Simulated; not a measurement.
# Ti2Ga: from a guess to a relaxed structure, part 2 of 2

The task: take a trial cell of Ti2Ga to zero force and stress.

DFT PBE, scalar-relativistic, plane waves, PAW. Earlier steps stand in the parts before.

### Step 4. Coarse relaxation, continued

The end of the coarse run is made exact in the group found at a tolerance of 0.06 Å and reduced to its primitive cell.

File input.yaml:

```yaml
crystal:
  lattice:
    - [0.0, 3.7108101157, 3.7108101157]
    - [3.7108101157, 0.0, 3.7108101157]
    - [3.7108101157, 3.7108101157, 0.0]
  atoms:
    - { symbol: Ti, position: [0.625, 0.125, 0.125] }
    - { symbol: Ti, position: [0.125, 0.625, 0.125] }
    - { symbol: Ti, position: [0.125, 0.125, 0.625] }
    - { symbol: Ti, position: [0.125, 0.125, 0.125] }
    - { symbol: Ga, position: [0.5, 0.5, 0.5] }
    - { symbol: Ga, position: [0.75, 0.75, 0.75] }
basis:
  ecutwfc: 420
kpoints:
  mp_grid: { grid: [4, 4, 4] }
hamiltonian:
  xc: pbe
scf:
  occupations: { method: gaussian, width: 0.1 }
  lower_state_search: "off"
output:
  forces: true
  stress: true
  eigenvalues: true
relax:
  adjacent_minimum: "off"
  f_tol: 0.04
  max_steps: 70
  cell: { stress_tol: 0.4 }
```

Run with:

```bash
dft run input.yaml --threads 1 --pin off --max-ram 2560MiB --backend cpu --events-out ev --progress --plain --runs-dir out
```

The program printed, cut to the lines that bear on the results:

```text
[...]
relax step   2: F+E_penalty+E_count = -17563.90398170 eV  Δ(F+E_penalty+E_count) = -2.705e-8 eV  max|allowed force component| = 1.388e-17 eV/Å  Δτ_max = 0.0000 Å  P = +0.012 GPa  Ω = 102.197 Å³  stress off target by 1.22e-2 GPa  SCF on the basis re-selected at this cell (its energy is not [...]
SCF converged after 6 iterations
Free energy (F): -17563.903982 eV
[...]
E sigma→0 (E₀):  -17563.874543 eV
Entropy (-TS):   -0.058877 eV (-9.813 meV/atom)
Fermi energy:    12.676274 eV
[...]
--- Forces (eV/Å), atoms counted from 1 ---
  atom   1  Ti     0.00000000    -0.00000000     0.00000000
  atom   2  Ti     0.00000000    -0.00000000    -0.00000000
  atom   3  Ti     0.00000000    -0.00000000     0.00000000
  atom   4  Ti     0.00000000    -0.00000000    -0.00000000
  atom   5  Ga    -0.00000000     0.00000000     0.00000000
[...]
       -0.000000       0.012185       0.000000
       -0.000000      -0.000000       0.012185
  P = ⅓ Tr σ = 0.0122 GPa (0.122 kbar)
--- Band table (eV; the first three rows and the last of 8) ---
[...]
--- Relaxed structure (1 steps of the walk, 1 accepted, 1 SCFs on fresh bases) ---
  F+E_penalty+E_count = -17563.90398170 eV   max|allowed force component| = 1.388e-17 eV/Å   (the final SCF, on the basis selected at the relaxed cell)
  cell:  # Å, volume = 102.1965 Å³
    - [0.0, 3.7108101157, 3.7108101157]
    - [3.7108101157, 0.0, 3.7108101157]
    - [3.7108101157, 3.7108101157, 0.0]
  atoms:
    - { symbol: Ti, position: [0.6249999999999999, 0.125, 0.125] }
    - { symbol: Ti, position: [0.125, 0.6249999999999999, 0.125] }
    - { symbol: Ti, position: [0.12499999999999999, 0.12499999999999999, 0.6249999999999999] }
    - { symbol: Ti, position: [0.12499999999999999, 0.12499999999999999, 0.12499999999999999] }
    - { symbol: Ga, position: [0.49999999999999994, 0.49999999999999994, 0.49999999999999994] }
    - { symbol: Ga, position: [0.75, 0.75, 0.75] }
```

Run time: 9.5 s. Hardware: 1 thread of Intel Xeon Platinum 8259CL at 2.50GHz (Skylake/Cascade Lake), shared host; peak memory 0.45 GiB.

### Step 5. Spin check on a coarse mesh

File input.yaml:

```yaml
crystal:
  lattice:
    - [0.0, 3.7108101157, 3.7108101157]
    - [3.7108101157, 0.0, 3.7108101157]
    - [3.7108101157, 3.7108101157, 0.0]
  atoms:
    - { symbol: Ti, position: [0.125, 0.625, 0.625], spin: 1.0 }
    - { symbol: Ti, position: [0.625, 0.125, 0.625], spin: 1.0 }
    - { symbol: Ti, position: [0.625, 0.625, 0.125], spin: 1.0 }
    - { symbol: Ti, position: [0.625, 0.625, 0.625], spin: 1.0 }
    - { symbol: Ga, position: [0.0, 0.0, 0.0] }
    - { symbol: Ga, position: [0.25, 0.25, 0.25] }
basis:
  ecutwfc: 420
kpoints:
  mp_grid: { grid: [4, 4, 4] }
hamiltonian:
  xc: pbe
scf:
  occupations: { method: gaussian, width: 0.1 }
  lower_state_search: "off"
output:
  forces: true
  stress: true
  eigenvalues: true
  populations: true
magnetization:
  spin_polarized: true
```

Run with:

```bash
dft run input.yaml --threads 1 --pin off --max-ram 2560MiB --backend cpu --events-out ev --progress --plain --runs-dir out
```

The program printed, cut to the lines that bear on the results:

```text
[...]
SCF converged after 16 iterations
Magnetization: 1.4861 μB (37.7430 up, 36.2570 down)
Absolute magnetization: 1.5036 μB (∫|ρ↑−ρ↓|, with the PAW one-centre terms)
Spin contamination: 0.0156 ħ² per cell (⟨S²⟩ above its minimum at these occupations)
Per-site moments (μB) at R_I (Å): [(0.27984014557722475, 1.0823748360591816), (0.27984014557722464, 1.0823748360591816), (0.27984014557722475, 1.0823748360591816), (0.2798401455772247, 1.0823748360591816), (-0.0011769260604044239, 1.2691969972720716), (-0.0011769260604045202, 1.2691969972720716)]
Free energy (F): -17563.920959 eV
[...]
E sigma→0 (E₀):  -17563.904119 eV
Entropy (-TS):   -0.033680 eV (-5.613 meV/atom)
Fermi energy:    12.705378 eV
[...]
--- Forces (eV/Å), atoms counted from 1 ---
  atom   1  Ti     0.00000000     0.00000000     0.00000000
  atom   2  Ti     0.00000000     0.00000000     0.00000000
  atom   3  Ti     0.00000000    -0.00000000     0.00000000
  atom   4  Ti     0.00000000    -0.00000000     0.00000000
  atom   5  Ga     0.00000000    -0.00000000     0.00000000
  atom   6  Ga     0.00000000    -0.00000000    -0.00000000
[...]
--- Stress (GPa, compression-positive) ---
        0.839978       0.000000       0.000000
       -0.000000       0.839978      -0.000000
       -0.000000      -0.000000       0.839978
  P = ⅓ Tr σ = 0.8400 GPa (8.400 kbar)
--- Band table (eV; the first three rows and the last of 16) ---
[...]
--- Löwdin populations: 6 sites ---
  site symbol       q [e]    m [muB]
     0     Ti     11.6101     0.3605
     1     Ti     11.6101     0.3605
     2     Ti     11.6101     0.3605
     3     Ti     11.6101     0.3605
     4     Ga     13.6498     0.0005
     5     Ga     13.6498     0.0005
  spilling = 0.003511 (of n_electrons = 74.000000)
```

Wall time 15 s (1 thread of Intel Xeon Platinum 8259CL at 2.50GHz (Skylake/Cascade Lake), shared host); peak memory 0.48 GiB.

By site:

```
atom  moment in the atom's sphere (μB)  Löwdin electrons
 Ti1                              0.28             11.61
 Ti2                              0.28             11.61
 Ti3                              0.28             11.61
 Ti4                              0.28             11.61
 Ga5                              0.00             13.65
 Ga6                              0.00             13.65
```

The Löwdin counts miss 0.26 of the 74 electrons, which the atomic orbitals do not span, so they are no charges.

The same cell is solved with trial moments on Ti. The largest site moment that stays is 0.28 μB and the cell's total 1.49 μB. The workflow keeps spin only above 0.25 μB on a site, so spin is kept from here on.

### Step 6. Relaxation on the finer mesh

The end of the coarse run is made exact in the group found at a tolerance of 0.06 Å and reduced to its primitive cell.

File input.yaml:

```yaml
crystal:
  lattice:
    - [0.0, 3.7108101157, 3.7108101157]
    - [3.7108101157, 0.0, 3.7108101157]
    - [3.7108101157, 3.7108101157, 0.0]
  atoms:
    - { symbol: Ti, position: [0.125, 0.625, 0.625], spin: 0.31 }
    - { symbol: Ti, position: [0.625, 0.125, 0.625], spin: 0.31 }
    - { symbol: Ti, position: [0.625, 0.625, 0.125], spin: 0.31 }
    - { symbol: Ti, position: [0.625, 0.625, 0.625], spin: 0.31 }
    - { symbol: Ga, position: [0.0, 0.0, 0.0] }
    - { symbol: Ga, position: [0.25, 0.25, 0.25] }
basis:
  ecutwfc: 420
kpoints:
  mp_grid: { grid: [10, 10, 10] }
hamiltonian:
  xc: pbe
scf:
  occupations: { method: gaussian, width: 0.1 }
output:
  forces: true
  stress: true
  eigenvalues: true
  populations: true
magnetization:
  spin_polarized: true
relax:
  adjacent_minimum: "off"
  f_tol: 0.01
  max_steps: 80
  cell: { stress_tol: 0.05 }
```

Run with:

```bash
dft run input.yaml --threads 1 --pin off --max-ram 2560MiB --backend cpu --events-out ev --progress --plain --runs-dir out
```

The program printed, cut to the lines that bear on the results:

```text
Warning: RAYON_NUM_THREADS=1 ignored (pool sized by the plan → 1); use --threads N
[...]
[... 4 set-up lines as earlier in the session ...]
[...]
Crystal: 6 atoms, lattice volume = 102.197 Å³
Basis set: ecut = 420 eV, 1989 PW (Γ), exchange–correlation on 72×72×72 points (8 copies of the dense FFT grid, shifted against one another)
Bands: 46, of which v1, the nominal top of the filled ones, is band 37 counted from 1 (36 counted from 0)
Symmetry: 48 space group operations
Space group: Fd-3m (ITA 227), of the structure as read, at distance tolerance 4.7e-5 Å
Magnetic group: BNS 227.128 (UNI 1630), of the structure as read, at distance tolerance 4.7e-5 Å
k-points: 47 of 1000
[...]
Starting moments: Σ|m| = 1.24 μB on 4 of 6 sites
[...]
WARN: the starting moments were not kept: the SCF closed with an absolute magnetisation of 8.9e-6 μB, where they sum to 1.24 μB in size (4 sites). That is at most 0.1 of that sum. Measured as dr2_m measures the in/out step, that magnetisation stands 8.1e-12 eV from none, at or under the [...]
--- Band table (eV; the first three rows and the last of 94) ---
[...]
--- Relaxed structure (2 steps of the walk, 2 accepted, 1 SCFs on fresh bases) ---
  F+E_penalty+E_count = -17563.93899857 eV   max|allowed force component| = 5.166e-17 eV/Å   (the final SCF, on the basis selected at the relaxed cell)
  cell:  # Å, volume = 103.2701 Å³
    - [-1.7833802115134566e-34, 3.723758805928437, 3.723758805928437]
    - [3.723758805928437, -1.019074406579118e-34, 3.723758805928437]
    - [3.723758805928437, 3.723758805928437, 0.0]
  atoms:
    - { symbol: Ti, position: [0.12499999999999989, 0.625, 0.625] }
    - { symbol: Ti, position: [0.625, 0.12499999999999989, 0.625] }
    - { symbol: Ti, position: [0.625, 0.625, 0.12499999999999989] }
    - { symbol: Ti, position: [0.625, 0.625, 0.625] }
    - { symbol: Ga, position: [-2.0868336230123237e-34, 1.344367774410357e-34, 3.4131803816799145e-34] }
    - { symbol: Ga, position: [0.25, 0.25, 0.25] }
--- Löwdin populations: 6 sites ---
  site symbol       q [e]    m [muB]
     0     Ti     11.6078     0.0000
     1     Ti     11.6078     0.0000
     2     Ti     11.6078     0.0000
     3     Ti     11.6078     0.0000
     4     Ga     13.6560     0.0000
     5     Ga     13.6560     0.0000
  spilling = 0.003471 (of n_electrons = 74.000000)
```

Wall time 2.7 min (1 thread of Intel Xeon Platinum 8259CL at 2.50GHz (Skylake/Cascade Lake), shared host); peak memory 0.7 GiB.

The steps of the relaxation:

```csv
step,E - E(step 1) (eV/cell),largest force component (eV/Å),pressure (GPa),volume (Å³)
1,0.0000,0.0000,0.85,102.20
2,-0.0025,0.0000,-0.04,103.27
3,-0.0027,0.0000,-0.04,103.27
```

Step 1 is the start. Step 3 repeats the geometry before it on a plane-wave basis chosen anew for that cell, so its energy need not be comparable with the rows above.

Lengths and angles in the start's conventional setting:

|  | before | after | change |
| --- | --- | --- | --- |
| a (Å) | 7.422 | 7.448 | +0.3 % |
| b (Å) | 7.422 | 7.448 | +0.3 % |
| c (Å) | 7.422 | 7.448 | +0.3 % |
| volume (Å³/atom) | 17.03 | 17.21 | +1.1 % |
| shortest distance (Å) | 2.624 | 2.633 | +0.3 % |
| space group (0.01 Å) | Fd-3m | Fd-3m | same |

Forces and stress were held to the start's 48 operations: a distortion of lower symmetry was not tested.

Site by site:

```
atom  Löwdin electrons
 Ti1             11.61
 Ti2             11.61
 Ti3             11.61
 Ti4             11.61
 Ga5             13.66
 Ga6             13.66
```

The Löwdin counts miss 0.26 of the 74 electrons, which the atomic orbitals do not span, so they are no charges.

### Step 7. Variant: mp_grid.grid [3, 3, 3]

File input.yaml:

```yaml
crystal:
  lattice:
    - [0.0, 3.7237588059, 3.7237588059]
    - [3.7237588059, 0.0, 3.7237588059]
    - [3.7237588059, 3.7237588059, 0.0]
  atoms:
    - { symbol: Ti, position: [0.125, 0.625, 0.625], spin: 0.31 }
    - { symbol: Ti, position: [0.625, 0.125, 0.625], spin: 0.31 }
    - { symbol: Ti, position: [0.625, 0.625, 0.125], spin: 0.31 }
    - { symbol: Ti, position: [0.625, 0.625, 0.625], spin: 0.31 }
    - { symbol: Ga, position: [0.0, 0.0, 0.0] }
    - { symbol: Ga, position: [0.25, 0.25, 0.25] }
basis:
  ecutwfc: 420
kpoints:
  mp_grid: { grid: [3, 3, 3] }
hamiltonian:
  xc: pbe
scf:
  occupations: { method: gaussian, width: 0.1 }
output:
  forces: true
  eigenvalues: true
  stress: true
magnetization:
  spin_polarized: true
```

Run with:

```bash
dft run input.yaml --threads 1 --pin off --max-ram 2560MiB --backend cpu --events-out ev --progress --plain --runs-dir out
```

The program printed:

```text
Warning: RAYON_NUM_THREADS=1 ignored (pool sized by the plan → 1); use --threads N
[... 9 set-up lines as earlier in the session ...]
Crystal: 6 atoms, lattice volume = 103.270 Å³
Basis set: ecut = 420 eV, 1989 PW (Γ), exchange–correlation on 72×72×72 points (8 copies of the dense FFT grid, shifted against one another)
Bands: 46, of which v1, the nominal top of the filled ones, is band 37 counted from 1 (36 counted from 0)
[... 2 set-up lines as earlier in the session ...]
Magnetic group: BNS 227.128 (UNI 1630), of the structure as read, at distance tolerance 4.7e-5 Å
k-points: 4 of 27
[... 5 set-up lines as earlier in the session ...]
Initial density: superposition of atomic densities (chi_scale 0.1, normalization cell)
Starting moments: Σ|m| = 1.24 μB on 4 of 6 sites
[... 2 set-up lines as earlier in the session ...]
SCF iter   1: F=—  HF=-17562.962754 eV  |F-HF|=—  |Δ(HF+E_count)|=         —  Δρ=2.71e-2 (↑2.71e-2 ↓2.44e-2)  dr2=5.22e0  dr2_m=8.44e-2  M=0.468 μB ∫|m|=0.499 μB  β_m=0.30  ethr=3.10e-3  ⟨swp⟩=6.5  Hψ=1448  notcnv=0
Mixer restart at iter 1: flushing history
preconditioner: auto → Kerker (q_TF=auto, 2.581 Å⁻¹)  [metal: Δε(μ)=0.026 eV  Ē_g=9.022 eV  σ=0.100 eV  W_gap=0.15  n_scr=26 (ndim 8)  ℏωp=23.7 eV  f_vac=0.000  D(μ)=8.54/eV (n_scr^D=112)]
spin=Collinear: Kerker preconditioning applied to the charge; magnetization (m = ρ↑ − ρ↓) channel mixes plain (no charge-response kernel on spin).
SCF iter   2: F=—  HF=-17563.464439 eV  |F-HF|=—  |Δ(HF+E_count)|=   5.02e-1  Δρ=2.01e-2 (↑2.01e-2 ↓1.84e-2)  dr2=3.45e0  dr2_m=2.04e-2  M=0.702 μB ∫|m|=0.736 μB  β_m=0.65  ethr=3.10e-3  ⟨swp⟩=2.0  Hψ=479  notcnv=0  defer=13
SCF iter   3: F=—  HF=-17564.176391 eV  |F-HF|=—  |Δ(HF+E_count)|=   7.12e-1  Δρ=7.86e-3 (↑7.75e-3 ↓7.86e-3)  dr2=4.84e-1  dr2_m=1.21e-3  M=0.974 μB ∫|m|=1.031 μB  β_m=0.59  ethr=3.10e-3  ⟨swp⟩=3.1  Hψ=663  notcnv=0  defer=13
SCF iter   4: F=—  HF=-17563.800864 eV  |F-HF|=—  |Δ(HF+E_count)|=   3.76e-1  Δρ=3.41e-3 (↑2.27e-3 ↓3.41e-3)  dr2=1.04e-2  dr2_m=3.01e-3  M=1.180 μB ∫|m|=1.248 μB  β_m=0.63  ethr=6.54e-4  ⟨swp⟩=2.9  Hψ=665  notcnv=0  defer=21
SCF iter   5: F=—  HF=-17563.961389 eV  |F-HF|=—  |Δ(HF+E_count)|=   1.61e-1  Δρ=2.26e-3 (↑1.15e-3 ↓2.26e-3)  dr2=5.31e-3  dr2_m=1.52e-3  M=1.230 μB ∫|m|=1.309 μB  β_m=0.82  ethr=1.41e-5  ⟨swp⟩=2.1  Hψ=706  notcnv=0  defer=22
SCF iter   6: F=—  HF=-17563.995366 eV  |F-HF|=—  |Δ(HF+E_count)|=   3.40e-2  Δρ=6.23e-4 (↑5.16e-4 ↓6.23e-4)  dr2=2.27e-4  dr2_m=2.46e-4  M=1.271 μB ∫|m|=1.364 μB  β_m=0.91  ethr=7.18e-6  ⟨swp⟩=2.0  Hψ=654  notcnv=0  defer=22
SCF iter   7: F=—  HF=-17563.995557 eV  |F-HF|=—  |Δ(HF+E_count)|=   1.91e-4  Δρ=3.62e-4 (↑3.62e-4 ↓2.16e-4)  dr2=5.80e-5  dr2_m=7.09e-5  M=1.296 μB ∫|m|=1.397 μB  β_m=0.95  ethr=3.06e-7  ⟨swp⟩=2.0  Hψ=645  notcnv=0  defer=22
SCF iter   8: F=—  HF=-17563.995581 eV  |F-HF|=—  |Δ(HF+E_count)|=   2.37e-5  Δρ=1.29e-4 (↑1.29e-4 ↓1.01e-4)  dr2=4.69e-6  dr2_m=1.12e-5  M=1.310 μB ∫|m|=1.415 μB  β_m=0.98  ethr=7.83e-8  ⟨swp⟩=2.0  Hψ=633  notcnv=0  defer=22
SCF iter   9: F=—  HF=-17563.995582 eV  |F-HF|=—  |Δ(HF+E_count)|=   1.15e-6  Δρ=3.95e-5 (↑3.95e-5 ↓2.97e-5)  dr2=6.92e-6  dr2_m=4.96e-8  M=1.316 μB ∫|m|=1.423 μB  β_m=0.99  ethr=6.34e-9  ⟨swp⟩=2.0  Hψ=666  notcnv=0  defer=22
SCF iter  10: F=—  HF=-17563.995584 eV  |F-HF|=—  |Δ(HF+E_count)|=   1.56e-6  Δρ=4.82e-6 (↑3.67e-6 ↓4.82e-6)  dr2=5.19e-8  dr2_m=4.07e-9  M=1.316 μB ∫|m|=1.423 μB  β_m=0.99  ethr=6.34e-9  ⟨swp⟩=2.1  Hψ=641  notcnv=0  defer=22
SCF iter  11: F=-17563.995584 eV  HF=-17563.995584 eV  |F-HF|=9.56e-9  |Δ(HF+E_count)|=   2.21e-8  Δρ=1.51e-6 (↑1.03e-6 ↓1.51e-6)  dr2=1.20e-8  dr2_m=2.87e-10  M=1.316 μB ∫|m|=1.424 μB  ethr=7.02e-11  ⟨swp⟩=8.4  Hψ=1377  notcnv=0
SCF 1 converged in 11 iterations: F = -17563.995584 eV  dr2 = 1.20e-8
SCF converged after 11 iterations
Magnetization: 1.3163 μB (37.6582 up, 36.3418 down)
Absolute magnetization: 1.4184 μB (∫|ρ↑−ρ↓|, with the PAW one-centre terms)
Spin contamination: 0.0263 ħ² per cell (⟨S²⟩ above its minimum at these occupations)
Per-site moments (μB) at R_I (Å): [(0.2644747687010087, 1.086151730051442), (0.2644747687010087, 1.086151730051442), (0.26447476870100894, 1.086151730051442), (0.26447476870100883, 1.086151730051442), (-0.020499435180708552, 1.2736257980481915), (-0.020499435180708556, 1.2736257980481915)]
Free energy (F): -17563.995584 eV
Harris-Foulkes:  -17563.995584 eV  (|F-HF|=9.56e-9)
Internal energy: -17563.972901 eV  (E = F + TS)
E sigma→0 (E₀):  -17563.984242 eV
Entropy (-TS):   -0.022683 eV (-3.780 meV/atom)
Fermi energy:    12.529119 eV
--- Per-component energies (eV) ---
  E_band       = -647.676354
  E_kinetic    = 1331.267749
  E_local      = -6817.039903  (includes V_loc(G=0)·N_el)
  E_nonlocal   = 886.812068
  E_hartree    = 3034.570317
  E_xc         = -529.198433
  E_vxc        = -605.381090  (∫ρ·V_xc dr)
  E_paw        = -8171.910356  (= ΣΔE_a)
  E_vpaw       = -1512.477484  (= ΣTr[D̂ρ^β])
  E_aug_tail   = 0.000239  (compensation charges beyond the density's cutoff)
  E_ewald      = -7298.474582
  E_smearing   = -0.022683  (= −TS)
  E_closure    = 0.000000  (closes the sum)
  Σ components = -17563.995584   (vs F -17563.995584, Δ=0.00e0)
--- Forces (eV/Å), atoms counted from 1 ---
  atom   1  Ti     0.00000000     0.00000000     0.00000000
  atom   2  Ti     0.00000000    -0.00000000    -0.00000000
  atom   3  Ti     0.00000000    -0.00000000     0.00000000
  atom   4  Ti     0.00000000    -0.00000000     0.00000000
  atom   5  Ga    -0.00000000     0.00000000    -0.00000000
  atom   6  Ga     0.00000000     0.00000000     0.00000000
  max |Σ_I F_I| component: 4.16e-17 eV/Å
--- Stress (GPa, compression-positive) ---
        0.601243       0.000000      -0.000000
        0.000000       0.601243      -0.000000
        0.000000       0.000000       0.601243
  P = ⅓ Tr σ = 0.6012 GPa (6.012 kbar)
--- Band table (eV; the first three rows and the last of 8) ---
  k-point 0 ↑: bands = ["-44.0766", "-43.8247", "-43.8247", "-43.8247", "-21.0465", "-20.5908", "-20.5908", "-20.5908", "-20.4448", "-20.4448", "-19.9713", "-19.9713", "-19.9713", "-19.6679", "-19.6679", "-19.6679", "-1.9362", "-1.9362", "-1.9317", "-1.9317", "-1.9317", "-1.8719", "-1.8719", "-1.8642", "-1.8642", "-1.8642", "3.8161", "9.0031", "9.7857", "9.7857", "9.7857", "9.9147", "10.8062", "10.8062", "10.8062", "11.9299", "11.9299", "12.8649", "12.8649", "12.8649", "15.1736", "15.1736", "15.1736", "15.3680", "15.3680", "15.3680"]
  k-point 1 ↑: bands = ["-44.0347", "-43.8683", "-43.8248", "-43.8248", "-20.8797", "-20.5301", "-20.5301", "-20.4920", "-20.3646", "-20.3646", "-20.0940", "-20.0940", "-19.9711", "-19.9623", "-19.6951", "-19.6951", "-1.9411", "-1.9411", "-1.9294", "-1.9247", "-1.9247", "-1.8826", "-1.8826", "-1.8698", "-1.8567", "-1.8567", "4.6673", "7.2543", "9.1944", "10.2594", "10.2594", "10.4673", "11.0176", "11.0176", "11.8934", "11.8934", "12.1211", "12.8948", "12.8948", "13.0546", "13.8968", "13.8968", "14.0410", "15.0847", "15.3159", "15.3159"]
  k-point 2 ↑: bands = ["-44.0147", "-43.8888", "-43.8249", "-43.8249", "-20.7787", "-20.5900", "-20.4289", "-20.4289", "-20.4208", "-20.3290", "-20.0923", "-20.0830", "-20.0830", "-19.9947", "-19.7296", "-19.7296", "-1.9450", "-1.9389", "-1.9389", "-1.9207", "-1.9072", "-1.8978", "-1.8884", "-1.8645", "-1.8547", "-1.8547", "4.9415", "7.1717", "9.7031", "9.8389", "9.8389", "10.6509", "11.1366", "11.1366", "11.3015", "12.3329", "12.6068", "12.8152", "12.9611", "12.9611", "12.9988", "14.1512", "14.2671", "14.2671", "14.2826", "15.2022"]
  k-point 3 ↓: bands = ["-43.7410", "-43.6785", "-43.5835", "-43.5834", "-20.4291", "-20.2209", "-20.1880", "-20.1750", "-20.1418", "-20.1385", "-19.9098", "-19.8954", "-19.8466", "-19.8266", "-19.5328", "-19.4668", "-1.9546", "-1.9483", "-1.9309", "-1.9141", "-1.9104", "-1.9036", "-1.9016", "-1.8839", "-1.8552", "-1.8493", "5.7016", "6.5141", "8.5958", "10.1311", "10.4761", "10.9970", "11.7322", "11.9545", "12.1359", "12.2709", "12.5248", "12.7791", "12.8378", "13.0293", "13.6608", "14.3645", "14.4457", "14.5967", "14.8553", "15.0304"]
```

Run time: 6.7 s. Hardware: 1 thread of Intel Xeon Platinum 8259CL at 2.50GHz (Skylake/Cascade Lake), shared host; peak memory 0.47 GiB.

```
    run     ending  energy change  pressure (GPa)  gap (eV)  abs. moment (μB)  force (eV/Å)  cycles     time
 step 6  converged              0             0.0      0.00              0.00          0.00       -  2.7 min
variant  converged  -9.4 meV/atom             0.6      0.00              1.42          0.00      11    6.7 s
```

Changing the k-point mesh moves the energy by -9.4 meV/atom, and the pressure goes from 0.0 to 0.6 GPa and the absolute moment goes from 0.00 to 1.42 μB. Sampling errors of the energy have no fixed sign. The moments differ too, so a change of magnetic state is mixed in. The variant is not converged in its settings.

### Step 8. Outcome

What follows sums up all 2 parts. Changes of volume or cell count from the first structure of part 1.

| quantity | value |
| --- | --- |
| symmetry at the end (tolerance 0.05 Å) | space group Fd-3m (No. 227) |
| conventional cell | a = 7.448 Å, b = 7.448 Å, c = 7.448 Å, α = 90.00°, β = 90.00°, γ = 90.00° |
| volume | 17.21 Å³/atom |
| energy over the elements | +0.13 eV/atom |
| gap on the mesh | none (metal) |

The symmetry goes from space group I4_1/amd (No. 141) to space group Fd-3m (No. 227), and the volume per atom shrinks by 8.2 % from the first guess. The formation energy is positive, so the separate elements lie lower. No finished test with a distortion of lower symmetry is shown, so the end may be a saddle point. Other magnetic orders were not searched.
